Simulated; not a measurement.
# B: one candidate structure, part 3 of 4

Aim: relax B from this start, samarium (9R) type (R-3m, No. 166), and see where it ends.

DFT r2SCAN, scalar-relativistic, plane waves, PAW.

## (4) Relaxing cell and atoms

The input, input.yaml:

```yaml
crystal:
  lattice:
    - [0.8497284861, 0.4905909702, 12.0144603965]
    - [-0.8497284861, 0.4905909702, 12.0144603965]
    - [0.0, -0.9811819403, 12.0144603965]
  atoms:
    - { symbol: B, position: [0.0, 0.0, 0.0] }
    - { symbol: B, position: [0.2222911951, 0.2222911951, 0.2222911951] }
    - { symbol: B, position: [0.7777088049, 0.7777088049, 0.7777088049] }
basis:
  ecutwfc: 500
kpoints:
  mp_grid: { grid: [30, 30, 30] }
hamiltonian:
  xc: r2scan
scf:
  occupations: { method: gaussian, width: 0.1 }
output:
  forces: true
  stress: true
  eigenvalues: true
relax:
  adjacent_minimum: "off"
  f_tol: 0.01
  max_steps: 80
  cell: { stress_tol: 0.05 }
```

Standard output:

```text
Warning: RAYON_NUM_THREADS=1 ignored (pool sized by the plan → 1); use --threads N
basis.fft_grid_basis auto: the FFT boxes are laid along the combinations [[1, 0, -1], [0, 1, -1], [0, 0, 1]] of the cell's own vectors, 1.699, 1.699 and 12.054 Å long. The dense box has 15×15×90 points. Along the cell's own vectors, as sized, it would have 90×90×90, 36.00 times as many. Of the 12 symmetry operations that the crystal satisfies within crystal.symmetry.tolerance (time reversal apart; of a slab, those that keep its plane) the dense box along the cell's own vectors carries 12, and the one as laid loses 8 of those. basis.fft_grid_basis: typed keeps the cell's own vectors: state it where this run's energies or levels are differenced outside the engine with another run's, or held beside a run that keeps those vectors.
Engine: dft, x86_64-unknown-linux-gnu
Pseudopotentials: kind: paw
Pseudopotential: B, paw, valence charge 3, recommended cutoff 500 eV (meta_gga), B.paw
Functional definition: r2SCAN
  parameter k0 = 0.174
  parameter k1 = 0.065
  parameter a1 = 4.9479
  exchange = r2scan_x(k0 = k0, k1 = k1, a1 = a1)
  correlation = r2scan_c
Crystal: 3 atoms, lattice volume = 30.051 Å³
Basis set: ecut = 500 eV, 739 PW (Γ), FFT grids on a1−a3, a2−a3, a3, exchange–correlation on 60×60×360 points (64 copies of the dense FFT grid, shifted against one another)
Bands: 9, of which v1, the nominal top of the filled ones, is band 5 counted from 1 (4 counted from 0)
Symmetry: 12 space group operations
Space group: R-3m (ITA 166), of the structure as read, at distance tolerance 3.1e-5 Å
k-points: 2496 of 27000
Non-local potential: B, projectors of the file, l = 0: 2, l = 1: 2, l = 2: 1
PAW form: soft (Blöchl's): semilocal exchange-correlation on the pseudo side does not see the compensation charge
PAW frozen core: B, regenerated for the run's functional (the file was generated under x = pbe(κ = 0.804, μ = 0.2195149727645171), c = pbe(β = 0.06672455060314922))
PAW one-centre angular grid: B, 302 points (default); XC on 160 Gauss nodes
Initial density: superposition of atomic densities (neutral atoms: chi_scale 0, normalization atom), corrected by the library's trained network
Initial wavefunctions: pseudopotential atomic-orbital guess
Functional: x = r2scan, c = r2scan; τ floored in thin density (d = 2e-4 eV/Å³)
SCF iter   1: F=—  HF=-467.423478 eV  |F-HF|=—  |Δ(HF+E_count)|=         —  Δρ=1.78e-2  dr2=1.61e-1  dr2_τ=4.89e-1  ethr=1.77e-3  ⟨swp⟩=5.8  Hψ=159262  notcnv=0
preconditioner: auto → none  [metal: Δε(μ)=0.001 eV  Ē_g=14.095 eV  σ=0.100 eV  W_gap=0.00  n_scr=8 (ndim 8)  ℏωp=20.3 eV  f_vac=0.008  D(μ)=0.36/eV (n_scr^D=4)  sad-step TF]
SCF iter   2: F=—  HF=-467.443507 eV  |F-HF|=—  |Δ(HF+E_count)|=   2.00e-2  Δρ=1.18e-2  dr2=8.10e-2  dr2_τ=1.63e-4  ethr=1.77e-3  ⟨swp⟩=2.0  Hψ=51630  notcnv=0  defer=1687
SCF iter   3: F=—  HF=-467.412178 eV  |F-HF|=—  |Δ(HF+E_count)|=   3.13e-2  Δρ=2.06e-3  dr2=7.72e-4  dr2_τ=1.40e-4  ethr=9.00e-4  ⟨swp⟩=2.7  Hψ=40081  notcnv=0  defer=1683
SCF iter   4: F=—  HF=-467.412480 eV  |F-HF|=—  |Δ(HF+E_count)|=   3.02e-4  Δρ=4.29e-4  dr2=1.03e-3  dr2_τ=4.69e-6  ethr=8.57e-6  ⟨swp⟩=1.7  Hψ=26494  notcnv=0  defer=1682
SCF iter   5: F=—  HF=-467.414545 eV  |F-HF|=—  |Δ(HF+E_count)|=   2.07e-3  Δρ=2.00e-3  dr2=2.63e-2  dr2_τ=8.71e-5  ethr=8.57e-6  ⟨swp⟩=2.3  Hψ=30331  notcnv=0  defer=1682  recentre
SCF iter   6: F=—  HF=-467.412411 eV  |F-HF|=—  |Δ(HF+E_count)|=   2.13e-3  Δρ=7.77e-5  dr2=1.41e-5  dr2_τ=1.07e-7  ethr=8.57e-6  ⟨swp⟩=2.0  Hψ=30409  notcnv=0  defer=1570
SCF iter   7: F=—  HF=-467.412410 eV  |F-HF|=—  |Δ(HF+E_count)|=   8.08e-7  Δρ=3.29e-5  dr2=2.06e-7  dr2_τ=1.18e-8  ethr=1.57e-7  ⟨swp⟩=1.5  Hψ=30602  notcnv=0  defer=1516
SCF iter   8: F=—  HF=-467.412410 eV  |F-HF|=—  |Δ(HF+E_count)|=   1.20e-7  Δρ=1.26e-5  dr2=3.87e-7  dr2_τ=2.05e-9  ethr=1.11e-9  ⟨swp⟩=7.7  Hψ=122078  notcnv=0
SCF iter   9: F=-467.412410 eV  HF=-467.412410 eV  |F-HF|=1.61e-9  |Δ(HF+E_count)|=   9.76e-9  Δρ=3.34e-6  dr2=4.17e-9  dr2_τ=6.32e-11  ethr=1.11e-9  ⟨swp⟩=3.1  Hψ=74937  notcnv=0
SCF 1 converged in 9 iterations: F = -467.412410 eV  dr2 = 4.17e-9
relax step   1: F+E_penalty+E_count = -467.41240992 eV  Δ(F+E_penalty+E_count) = +0.000e0 eV  max|allowed force component| = 1.217e-4 eV/Å  Δτ_max = 0.0000 Å  P = +1.314 GPa  Ω = 30.051 Å³  (9 SCF iters, dr2 threshold 1.00e-7 eV, accepted)
Crystal: 3 atoms, lattice volume = 29.292 Å³
Basis set: ecut = 500 eV, 745 PW (Γ), FFT grids on a1−a3, a2−a3, a3, exchange–correlation on 60×60×360 points (64 copies of the dense FFT grid, shifted against one another)
Initial density: handed on by an earlier stage of this run
Initial wavefunctions: those handed on with the density
iter 1 solved again at ethr=2.29e-5 eV; its pass at ethr=3.10e-3 eV (dr2=2.06e-3 eV) is discarded
SCF iter   1: F=—  HF=-467.412563 eV  |F-HF|=—  |Δ(HF+E_count)|=         —  Δρ=1.82e-3  dr2=2.34e-3  dr2_τ=7.08e-4  ethr=2.29e-5  ⟨swp⟩=1.5  Hψ=221441  notcnv=0
preconditioner: auto → none  [metal: Δε(μ)=0.009 eV  Ē_g=14.364 eV  σ=0.100 eV  W_gap=0.05  n_scr=8 (ndim 8)  ℏωp=20.6 eV  f_vac=0.000  D(μ)=0.49/eV (n_scr^D=6)]
SCF iter   2: F=—  HF=-467.420559 eV  |F-HF|=—  |Δ(HF+E_count)|=   8.00e-3  Δρ=8.53e-4  dr2=3.43e-4  dr2_τ=8.37e-6  ethr=2.29e-5  ⟨swp⟩=2.0  Hψ=37266  notcnv=0
SCF iter   3: F=—  HF=-467.421309 eV  |F-HF|=—  |Δ(HF+E_count)|=   7.50e-4  Δρ=1.19e-3  dr2=8.34e-3  dr2_τ=2.94e-5  ethr=3.81e-6  ⟨swp⟩=2.7  Hψ=34692  notcnv=0  recentre
SCF iter   4: F=—  HF=-467.420673 eV  |F-HF|=—  |Δ(HF+E_count)|=   6.36e-4  Δρ=4.04e-4  dr2=8.15e-5  dr2_τ=7.50e-7  ethr=3.81e-6  ⟨swp⟩=2.0  Hψ=28349  notcnv=0
SCF iter   5: F=—  HF=-467.420685 eV  |F-HF|=—  |Δ(HF+E_count)|=   1.18e-5  Δρ=6.54e-5  dr2=1.29e-6  dr2_τ=6.28e-8  ethr=9.05e-7  ⟨swp⟩=1.2  Hψ=23717  notcnv=0
SCF iter   6: F=-467.420686 eV  HF=-467.420686 eV  |F-HF|=7.43e-8  |Δ(HF+E_count)|=   9.45e-7  Δρ=1.01e-5  dr2=1.39e-8  dr2_τ=1.87e-9  ethr=3.33e-9  ⟨swp⟩=6.6  Hψ=127439  notcnv=0
SCF 2 converged in 6 iterations: F = -467.420686 eV  dr2 = 1.39e-8
relax step   2: F+E_penalty+E_count = -467.42068591 eV  Δ(F+E_penalty+E_count) = -8.276e-3 eV  max|allowed force component| = 1.768e-4 eV/Å  Δτ_max = 0.0012 Å  P = +0.601 GPa  Ω = 29.292 Å³  energy of the carried Pulay correction = +5.416e-5 eV  (6 SCF iters, dr2 threshold 3.00e-7 eV, accepted)
Crystal: 3 atoms, lattice volume = 27.926 Å³
Basis set: ecut = 500 eV, 713 PW (Γ), FFT grids on a1−a3, a2−a3, a3, exchange–correlation on 60×60×360 points (64 copies of the dense FFT grid, shifted against one another)
iter 1 solved again at ethr=7.45e-5 eV; its pass at ethr=3.10e-3 eV (dr2=6.70e-3 eV) is discarded
SCF iter   1: F=—  HF=-467.403697 eV  |F-HF|=—  |Δ(HF+E_count)|=         —  Δρ=3.49e-3  dr2=7.73e-3  dr2_τ=2.47e-3  ethr=7.45e-5  ⟨swp⟩=1.3  Hψ=227854  notcnv=0
preconditioner: auto → none  [metal: Δε(μ)=0.005 eV  Ē_g=14.465 eV  σ=0.100 eV  W_gap=0.03  n_scr=6 (ndim 8)  ℏωp=21.1 eV  f_vac=0.000  D(μ)=0.45/eV (n_scr^D=4)]
SCF iter   2: F=—  HF=-467.427298 eV  |F-HF|=—  |Δ(HF+E_count)|=   2.36e-2  Δρ=1.56e-3  dr2=8.29e-4  dr2_τ=2.66e-5  ethr=7.45e-5  ⟨swp⟩=2.3  Hψ=45492  notcnv=0
SCF iter   3: F=—  HF=-467.428085 eV  |F-HF|=—  |Δ(HF+E_count)|=   7.87e-4  Δρ=1.05e-3  dr2=4.73e-3  dr2_τ=1.84e-5  ethr=9.22e-6  ⟨swp⟩=2.8  Hψ=34837  notcnv=0  recentre
SCF iter   4: F=—  HF=-467.427726 eV  |F-HF|=—  |Δ(HF+E_count)|=   3.59e-4  Δρ=7.01e-4  dr2=5.24e-4  dr2_τ=3.44e-6  ethr=9.22e-6  ⟨swp⟩=1.3  Hψ=24210  notcnv=0
SCF iter   5: F=—  HF=-467.427734 eV  |F-HF|=—  |Δ(HF+E_count)|=   7.48e-6  Δρ=6.86e-5  dr2=7.38e-7  dr2_τ=7.89e-8  ethr=5.82e-6  ⟨swp⟩=1.0  Hψ=22464  notcnv=0
SCF iter   6: F=—  HF=-467.427735 eV  |F-HF|=—  |Δ(HF+E_count)|=   6.95e-7  Δρ=1.72e-5  dr2=3.62e-8  dr2_τ=3.22e-9  ethr=3.33e-9  ⟨swp⟩=6.7  Hψ=126831  notcnv=0
SCF iter   7: F=-467.427735 eV  HF=-467.427735 eV  |F-HF|=1.43e-9  |Δ(HF+E_count)|=   5.64e-8  Δρ=5.75e-6  dr2=8.49e-9  dr2_τ=4.33e-10  ethr=4.02e-10  ⟨swp⟩=1.8  Hψ=74015  notcnv=0
SCF 3 converged in 7 iterations: F = -467.427735 eV  dr2 = 8.49e-9
relax step   3: F+E_penalty+E_count = -467.42773459 eV  Δ(F+E_penalty+E_count) = -7.049e-3 eV  max|allowed force component| = 2.553e-5 eV/Å  Δτ_max = 0.0013 Å  P = -0.245 GPa  Ω = 27.926 Å³  energy of the carried Pulay correction = +1.524e-4 eV  (7 SCF iters, dr2 threshold 3.00e-7 eV, accepted)
Crystal: 3 atoms, lattice volume = 27.801 Å³
iter 1 solved again at ethr=1.29e-6 eV; its pass at ethr=3.10e-3 eV (dr2=1.16e-4 eV) is discarded
SCF iter   1: F=—  HF=-467.427626 eV  |F-HF|=—  |Δ(HF+E_count)|=         —  Δρ=3.71e-4  dr2=9.80e-5  dr2_τ=2.59e-5  ethr=1.29e-6  ⟨swp⟩=2.5  Hψ=204479  notcnv=0
preconditioner: auto → none  [metal: Δε(μ)=0.001 eV  Ē_g=14.428 eV  σ=0.100 eV  W_gap=0.01  n_scr=6 (ndim 8)  ℏωp=21.1 eV  f_vac=0.000  D(μ)=0.49/eV (n_scr^D=6)]
SCF iter   2: F=—  HF=-467.427780 eV  |F-HF|=—  |Δ(HF+E_count)|=   1.54e-4  Δρ=1.37e-4  dr2=1.15e-5  dr2_τ=1.88e-7  ethr=1.09e-6  ⟨swp⟩=2.4  Hψ=33444  notcnv=0
SCF iter   3: F=—  HF=-467.427796 eV  |F-HF|=—  |Δ(HF+E_count)|=   1.64e-5  Δρ=1.85e-4  dr2=1.81e-4  dr2_τ=6.80e-7  ethr=1.28e-7  ⟨swp⟩=2.6  Hψ=34002  notcnv=0  recentre
SCF iter   4: F=—  HF=-467.427781 eV  |F-HF|=—  |Δ(HF+E_count)|=   1.52e-5  Δρ=5.89e-5  dr2=1.08e-6  dr2_τ=1.57e-8  ethr=1.28e-7  ⟨swp⟩=1.6  Hψ=26546  notcnv=0
SCF iter   5: F=-467.427781 eV  HF=-467.427781 eV  |F-HF|=2.71e-8  |Δ(HF+E_count)|=   3.06e-7  Δρ=1.68e-5  dr2=6.61e-8  dr2_τ=2.14e-9  ethr=2.91e-9  ⟨swp⟩=5.7  Hψ=114310  notcnv=0
SCF 4 converged in 5 iterations: F = -467.427781 eV  dr2 = 6.61e-8
relax step   4: F+E_penalty+E_count = -467.42778113 eV  Δ(F+E_penalty+E_count) = -4.655e-5 eV  max|allowed force component| = 1.374e-4 eV/Å  Δτ_max = 0.0003 Å  P = -0.086 GPa  Ω = 27.801 Å³  energy of the carried Pulay correction = +1.610e-4 eV  (5 SCF iters, dr2 threshold 2.62e-7 eV, accepted)
Crystal: 3 atoms, lattice volume = 27.818 Å³
iter 1 solved again at ethr=9.47e-9 eV; its pass at ethr=3.10e-3 eV (dr2=8.52e-7 eV) is discarded
SCF iter   1: F=—  HF=-467.427781 eV  |F-HF|=—  |Δ(HF+E_count)|=         —  Δρ=4.20e-5  dr2=6.86e-7  dr2_τ=7.60e-7  ethr=9.47e-9  ⟨swp⟩=2.5  Hψ=209867  notcnv=0
preconditioner: auto → none  [metal: Δε(μ)=0.002 eV  Ē_g=14.423 eV  σ=0.100 eV  W_gap=0.01  n_scr=6 (ndim 8)  ℏωp=21.1 eV  f_vac=0.000  D(μ)=0.49/eV (n_scr^D=6)]
SCF iter   2: F=—  HF=-467.427787 eV  |F-HF|=—  |Δ(HF+E_count)|=   6.30e-6  Δρ=2.54e-5  dr2=1.32e-6  dr2_τ=6.37e-9  ethr=7.62e-9  ⟨swp⟩=2.0  Hψ=33901  notcnv=0
SCF iter   3: F=—  HF=-467.427788 eV  |F-HF|=—  |Δ(HF+E_count)|=   4.70e-7  Δρ=3.97e-5  dr2=6.87e-6  dr2_τ=3.35e-8  ethr=7.62e-9  ⟨swp⟩=1.9  Hψ=27860  notcnv=0  recentre
SCF iter   4: F=—  HF=-467.427787 eV  |F-HF|=—  |Δ(HF+E_count)|=   5.42e-7  Δρ=1.22e-5  dr2=7.11e-8  dr2_τ=1.90e-9  ethr=7.62e-9  ⟨swp⟩=1.4  Hψ=25327  notcnv=0
SCF iter   5: F=-467.427787 eV  HF=-467.427787 eV  |F-HF|=2.71e-10  |Δ(HF+E_count)|=   1.26e-8  Δρ=2.41e-6  dr2=1.45e-9  dr2_τ=1.20e-11  ethr=6.07e-10  ⟨swp⟩=4.5  Hψ=80642  notcnv=0
SCF 5 converged in 5 iterations: F = -467.427787 eV  dr2 = 1.45e-9
relax step   5: F+E_penalty+E_count = -467.42778722 eV  Δ(F+E_penalty+E_count) = -6.084e-6 eV  max|allowed force component| = 1.021e-6 eV/Å  Δτ_max = 0.0002 Å  P = -0.003 GPa  Ω = 27.818 Å³  energy of the carried Pulay correction = +1.596e-4 eV  (5 SCF iters, dr2 threshold 5.46e-8 eV, accepted)
Basis set: ecut = 500 eV, 713 PW (Γ), FFT grids on a1−a3, a2−a3, a3, exchange–correlation on 60×60×324 points (64 copies of the dense FFT grid, shifted against one another)
Initial wavefunctions: pseudopotential atomic-orbital guess (no wavefunctions were taken with the density)
iter 1 solved again at ethr=2.01e-8 eV; its pass at ethr=3.10e-3 eV (dr2=1.81e-6 eV) is discarded
SCF iter   1: F=—  HF=-467.427688 eV  |F-HF|=—  |Δ(HF+E_count)|=         —  Δρ=2.66e-5  dr2=1.62e-8  dr2_τ=7.36e-8  ethr=2.01e-8  ⟨swp⟩=3.6  Hψ=229199  notcnv=0
preconditioner: auto → none  [metal: Δε(μ)=0.002 eV  Ē_g=14.424 eV  σ=0.100 eV  W_gap=0.01  n_scr=6 (ndim 8)  ℏωp=21.1 eV  f_vac=0.000  D(μ)=0.49/eV (n_scr^D=6)]
SCF iter   2: F=—  HF=-467.427689 eV  |F-HF|=—  |Δ(HF+E_count)|=   4.38e-7  Δρ=1.37e-5  dr2=4.81e-9  dr2_τ=9.04e-9  ethr=1.80e-10  ⟨swp⟩=2.1  Hψ=34082  notcnv=0
SCF iter   3: F=—  HF=-467.427689 eV  |F-HF|=—  |Δ(HF+E_count)|=   1.13e-7  Δρ=4.17e-6  dr2=9.21e-8  dr2_τ=3.59e-10  ethr=5.34e-11  ⟨swp⟩=2.0  Hψ=33963  notcnv=0  recentre
SCF iter   4: F=—  HF=-467.427689 eV  |F-HF|=—  |Δ(HF+E_count)|=   7.56e-9  Δρ=6.96e-7  dr2=8.38e-11  dr2_τ=1.65e-11  ethr=5.34e-11  ⟨swp⟩=1.6  Hψ=26168  notcnv=0
SCF iter   5: F=-467.427689 eV  HF=-467.427689 eV  |F-HF|=2.76e-11  |Δ(HF+E_count)|=  1.58e-10  Δρ=3.56e-7  dr2=8.80e-12  dr2_τ=8.29e-13  ethr=1.00e-12  ⟨swp⟩=6.2  Hψ=93974  notcnv=0
SCF 6 converged in 5 iterations: F = -467.427689 eV  dr2 = 8.80e-12
relax step   6: F+E_penalty+E_count = -467.42768864 eV  Δ(F+E_penalty+E_count) = +9.857e-5 eV  max|allowed force component| = 5.856e-6 eV/Å  Δτ_max = 0.0000 Å  P = -0.007 GPa  Ω = 27.818 Å³  stress off target by 1.10e-2 GPa  SCF on the basis re-selected at this cell (its energy is not comparable with the rows above)  (5 SCF iters)
basis re-selected at this cell: Δ(F+E_penalty+E_count) = +9.857e-5 eV, ΔP = -0.004 GPa vs the last step (what re-selecting the basis moved, of the pressure what is left beyond the Pulay correction that the steps carried, after the strain that the cell walked since its last selection, with what the two solves' SCF thresholds leave and, on support functions, any second-order correction that the steps lacked; it is no measure of the basis error at this ecutwfc). The dense FFT grid was sized anew with the basis: this SCF ran on 15×15×81 points, the steps before it on 15×15×90, so part of this shift can come from that change (see relax.cell in the input reference). This SCF's stress stands 1.10e-2 GPa from its target on what of the cell is left free (relax.cell.stress_tol is 5.00e-2 GPa) and its largest allowed force component is 5.86e-6 eV/Å (relax.f_tol is 1.00e-2 eV/Å): within both
SCF converged after 5 iterations
Free energy (F): -467.427689 eV
Harris-Foulkes:  -467.427689 eV  (|F-HF|=2.76e-11)
Internal energy: -467.425230 eV  (E = F + TS)
E sigma→0 (E₀):  -467.426459 eV
Entropy (-TS):   -0.002459 eV (-0.820 meV/atom)
Fermi energy:    7.808395 eV
--- Per-component energies (eV) ---
  E_band       = -13.854258
  E_kinetic    = 152.409430
  E_local      = -197.162765  (includes V_loc(G=0)·N_el)
  E_nonlocal   = 30.980327
  E_hartree    = 63.037589
  E_xc         = -93.949110
  E_vxc        = -123.966137  (∫ρ·V_xc dr)
  E_paw        = -240.227474  (= ΣΔE_a)
  E_vpaw       = -8.426445  (= ΣTr[D̂ρ^β])
  E_aug_tail   = -0.000006  (compensation charges beyond the density's cutoff)
  E_vtau       = 6.236142  (kinetic-family band-sum trace: ∫τ·v_τ [+ j·A + Jᵃ·Aᵃ] dr)
  E_ewald      = -182.457894
  E_core_change = -0.055326  (= ΣΔE_core)
  E_smearing   = -0.002459  (= −TS)
  E_closure    = -0.000000  (closes the sum)
  Σ components = -467.427689   (vs F -467.427689, Δ=0.00e0)
--- Forces (eV/Å), atoms counted from 1 ---
  atom   1  B      0.00000000     0.00000000    -0.00000000
  atom   2  B      0.00000000    -0.00000000    -0.00000586
  atom   3  B     -0.00000000     0.00000000     0.00000586
  max |Σ_I F_I| component: 1.69e-21 eV/Å
--- Stress (GPa, compression-positive) ---
       -0.011017      -0.000000       0.000000
       -0.000000      -0.011017       0.000000
        0.000000       0.000000       0.000658
  P = ⅓ Tr σ = -0.0071 GPa (-0.071 kbar)
--- Band table (eV; the first three rows and the last of 2496) ---
  k-point 0: bands = ["-10.6758", "-10.4644", "-10.4644", "-0.9758", "-0.9758", "0.4370", "10.2469", "14.4823", "14.4824"]
  k-point 1: bands = ["-10.6205", "-10.4130", "-10.4071", "-0.9138", "-0.8812", "0.5145", "10.3138", "14.4735", "14.6264"]
  k-point 2: bands = ["-10.4546", "-10.2530", "-10.2412", "-0.6952", "-0.6302", "0.7469", "10.5140", "14.5986", "14.9052"]
  k-point 2495: bands = ["-10.6079", "-10.6079", "-10.3884", "-1.3662", "-0.0891", "-0.0890", "11.4890", "11.4890", "17.1244"]
--- Relaxed structure (5 steps of the walk, 5 accepted, 1 SCFs on fresh bases) ---
  F+E_penalty+E_count = -467.42768864 eV   max|allowed force component| = 5.856e-6 eV/Å   (the final SCF, on the basis selected at the relaxed cell)
  cell:  # Å, volume = 27.8176 Å³
    - [0.8523619444775061, 0.4921113981064155, 11.053003052085497]
    - [-0.8523619444775061, 0.4921113981064155, 11.053003052085497]
    - [-6.405645915022116e-33, -0.9842227961668378, 11.053003052087545]
  atoms:
    - { symbol: B, position: [-7.800299854475066e-37, 7.939450022746334e-37, 6.957508413918067e-39] }
    - { symbol: B, position: [0.22222266017167305, 0.22222266017167305, 0.22222266017167305] }
    - { symbol: B, position: [0.777777339828327, 0.777777339828327, 0.777777339828327] }
```

Wall time 9.4 min (1 thread of an x86-64 CPU, shared host); peak memory 1.3 GiB.

The steps of the relaxation:

```csv
step,energy from step 1 (eV/cell),largest force component (eV/Å),pressure (GPa),volume (Å³)
1,0.0000,0.0001,1.31,30.05
2,-0.0083,0.0002,0.60,29.29
3,-0.0153,0.0000,-0.25,27.93
4,-0.0154,0.0001,-0.09,27.80
5,-0.0154,0.0000,0.00,27.82
6,-0.0153,0.0000,-0.01,27.82
```

Step 1 is the start. Step 6 repeats the geometry before it on a plane-wave basis chosen anew for that cell, so its energy need not be comparable with the rows above.

Lengths and angles in the start's conventional setting:

|  | before | after | change |
| --- | --- | --- | --- |
| a (Å) | 1.699 | 1.705 | +0.3 % |
| b (Å) | 1.699 | 1.705 | +0.3 % |
| c (Å) | 36.043 | 33.159 | -8.0 % |
| volume (Å³/atom) | 10.02 | 9.27 | -7.4 % |
| shortest distance (Å) | 1.699 | 1.705 | +0.3 % |
| space group (0.01 Å) | R-3m | R-3m | same |

The run keeps the 12 symmetry operations of the start, so it could not have lowered the symmetry.

(Part 3 of 4 ends here.)
